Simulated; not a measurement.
# Si20H8C20O2 slab: relaxing the atoms and single point, part 2 of 2

The task, for Si20H8C20O2 slab: 2 runs in a chain (relaxing the atoms and single point).

DFT PBE, scalar-relativistic, plane waves, PAW. Earlier steps stand in the parts before.

## 3. Single point

It takes the final geometry of step 2.

input.yaml

```yaml
crystal:
  lattice:
    - [6.162, 0.0, 0.0]
    - [3.081, 5.3364485381, 0.0]
    - [0.0, 0.0, 29.302]
  atoms:
    - { symbol: Si, position: [-0.0421902543, -0.034501843, 0.6865437992] }
    - { symbol: Si, position: [0.0149985276, 0.5057223779, 0.6760425802] }
    - { symbol: Si, position: [0.5083079314, -5.21478e-05, 0.6762890227] }
    - { symbol: Si, position: [0.5081299949, 0.5000133611, 0.6776762711] }
    - { symbol: C, position: [0.1878482146, 0.1846856638, 0.6546268699] }
    - { symbol: C, position: [0.173409819, 0.6782168044, 0.6556969104] }
    - { symbol: C, position: [0.6674558767, 0.167361554, 0.6550905831] }
    - { symbol: C, position: [0.6781226564, 0.6630714806, 0.656074539] }
    - { symbol: Si, position: [0.1622576957, 0.1645379875, 0.5907318483] }
    - { symbol: Si, position: [0.1672886986, 0.6704518501, 0.5913326175] }
    - { symbol: Si, position: [0.6673089839, 0.1656098369, 0.5911905459] }
    - { symbol: Si, position: [0.6697724766, 0.6659892642, 0.5910782434] }
    - { symbol: C, position: [0.3315341494, 0.333783703, 0.5702625966] }
    - { symbol: C, position: [0.3358796792, 0.8323788214, 0.5691198773] }
    - { symbol: C, position: [0.8311286457, 0.3335445102, 0.5690171451] }
    - { symbol: C, position: [0.8349198176, 0.8333845065, 0.5693444847] }
    - { symbol: Si, position: [0.3327810465, 0.3335233447, 0.5051293839] }
    - { symbol: Si, position: [0.3345348463, 0.832837504, 0.5045666424] }
    - { symbol: Si, position: [0.8328309746, 0.3333632691, 0.504494922] }
    - { symbol: Si, position: [0.8341146218, 0.833294119, 0.5046963336] }
    - { symbol: C, position: [0.0007766145, -0.0002239596, 0.4829594087] }
    - { symbol: C, position: [4.93574e-05, 0.4999326279, 0.4830496831] }
    - { symbol: C, position: [0.5004659366, 0.0003914657, 0.4831016328] }
    - { symbol: C, position: [0.4995982634, 0.4996125939, 0.4829823432] }
    - { symbol: Si, position: [0.000334253, -0.0001230353, 0.4183059661] }
    - { symbol: Si, position: [0.0001682234, 0.499938632, 0.4183661125] }
    - { symbol: Si, position: [0.5001979642, 0.0002189502, 0.418390834] }
    - { symbol: Si, position: [0.4998433267, 0.4997880092, 0.418330394] }
    - { symbol: C, position: [0.1668965939, 0.1666576603, 0.3966412573] }
    - { symbol: C, position: [0.166679423, 0.6666116409, 0.3966044894] }
    - { symbol: C, position: [0.6669282929, 0.1665773409, 0.3966163557] }
    - { symbol: C, position: [0.6666382594, 0.6666684703, 0.3967030955] }
    - { symbol: Si, position: [0.1666666667, 0.1666666667, 0.3320592451] }
    - { symbol: Si, position: [0.1666666667, 0.6666666667, 0.3320592451] }
    - { symbol: Si, position: [0.6666666667, 0.1666666667, 0.3320592451] }
    - { symbol: Si, position: [0.6666666667, 0.6666666667, 0.3320592451] }
    - { symbol: C, position: [0.3333333333, 0.3333333333, 0.3105590062] }
    - { symbol: C, position: [0.3333333333, 0.8333333333, 0.3105590062] }
    - { symbol: C, position: [0.8333333333, 0.3333333333, 0.3105590062] }
    - { symbol: C, position: [0.8333333333, 0.8333333333, 0.3105590062] }
    - { symbol: H, position: [0.3333333333, 0.3333333333, 0.2730189066] }
    - { symbol: H, position: [0.3333333333, 0.8333333333, 0.2730189066] }
    - { symbol: H, position: [0.8333333333, 0.3333333333, 0.2730189066] }
    - { symbol: H, position: [0.8333333333, 0.8333333333, 0.2730189066] }
    - { symbol: O, position: [-0.096150687, -0.0716828513, 0.7404069116] }
    - { symbol: H, position: [0.0398754838, 0.4949637016, 0.7268461019] }
    - { symbol: H, position: [0.484271713, 0.0086362682, 0.7266290199] }
    - { symbol: H, position: [0.5060185991, 0.4985799016, 0.7286867988] }
    - { symbol: O, position: [0.0725541018, 0.1449128189, 0.6962263467] }
    - { symbol: H, position: [-0.0646636347, -0.2348136705, 0.7505734905] }
  defects:
    - { substitution: { at: 0, symbol: Si_h } }
    - { substitution: { at: 1, symbol: Si_h } }
    - { substitution: { at: 16, symbol: Si_h } }
scf:
  occupations: { method: gaussian, width: 0.03 }
output:
  forces: true
  stress: false
  core_levels: { shells: { Si_h: "2p" }, counted_from: conduction_bottom }
hamiltonian:
  xc: pbe
efield:
  axis: 3
  dipole_correction: true
kpoints:
  mp_grid: { grid: [4, 4, 1] }
```

Run with:

```
$ dft run input.yaml --threads 8 --pin off --max-ram 20480MiB --backend cpu --events-out ev --progress --plain --runs-dir out
```

Output, shortened:

```text
Warning: RAYON_NUM_THREADS=8 ignored (pool sized by the plan → 8); use --threads N
[...]
Pseudopotentials: kind: paw
Pseudopotential: Si, paw, valence charge 4, recommended cutoff 420 eV (normal), Si.paw
Pseudopotential: C, paw, valence charge 4, recommended cutoff 420 eV (normal), C.paw
Pseudopotential: H, paw, valence charge 1, recommended cutoff 420 eV (normal), H.paw
Pseudopotential: O, paw, valence charge 6, recommended cutoff 420 eV (normal), O.paw
Functional definition: PBE
[...]
Crystal: 50 atoms, lattice volume = 963.543 Å³
Basis set: ecut = 420 eV, 18871 PW (Γ), exchange–correlation on 90×90×400 points (8 copies of the dense FFT grid, shifted against one another)
Bands: 140, of which v1, the nominal top of the filled ones, is band 90 counted from 1 (89 counted from 0)
Symmetry: 1 space group operations
Space group: P1 (ITA 1), of the structure as read, at distance tolerance 9.9e-5 Å
[...]
  atom   5  C        0.00581058     0.00592363     0.00443091
  atom   6  C        0.00518108    -0.00296156    -0.00331332
  atom   7  C       -0.00472835     0.00161705    -0.00288312
  atom   8  C        0.00276287     0.00204657    -0.00049223
[...]
--- Band table (eV; the first three rows and the last of 10) ---
[...]
--- Core levels from the conduction bottom, as differences alone (as output.core_levels.counted_from types it; a hole's nearest image at 6.2 Å) ---
  the holes have spin, beside a run without
  atom         alike  shell      binding/eV   shift/eV difference/eV images/eV   SCF
  Si_h 0           1     2p               –     +0.000       101.613         –    17
  Si_h 1           1     2p               –     -0.435       101.178         –    19
  Si_h 16          1     2p               –     -0.629       100.984         –    15
  the dataset of Si_h with a 2p hole: scattering error 0.000 eV (0.000 eV in the local channel); free atom: scalar-relativistic, large and small components
  the two lines of Si_h's 2p: 2p1/2 +0.408 eV and 2p3/2 -0.204 eV off its levels, 1 : 2 in strength
```

It took 5.7 min on 8 threads of Intel Xeon Platinum 8259CL at 2.50GHz (Skylake/Cascade Lake), shared host; peak memory 5.8 GiB.

## 4. The runs side by side

This closing draws on all 2 parts.

| step | energy above the lowest (eV) | gap on the mesh (eV) | time |
| --- | --- | --- | --- |
| 2 | 0.000 | 1.67 | 9.4 min |
| 3 | 0.000 | 1.67 | 5.7 min |

In words: The values hold for the settings typed; their convergence was not tested in this session.

These are semilocal Kohn-Sham gaps, which aren't the measured quantity. Such gaps usually fall short of the measured ones.
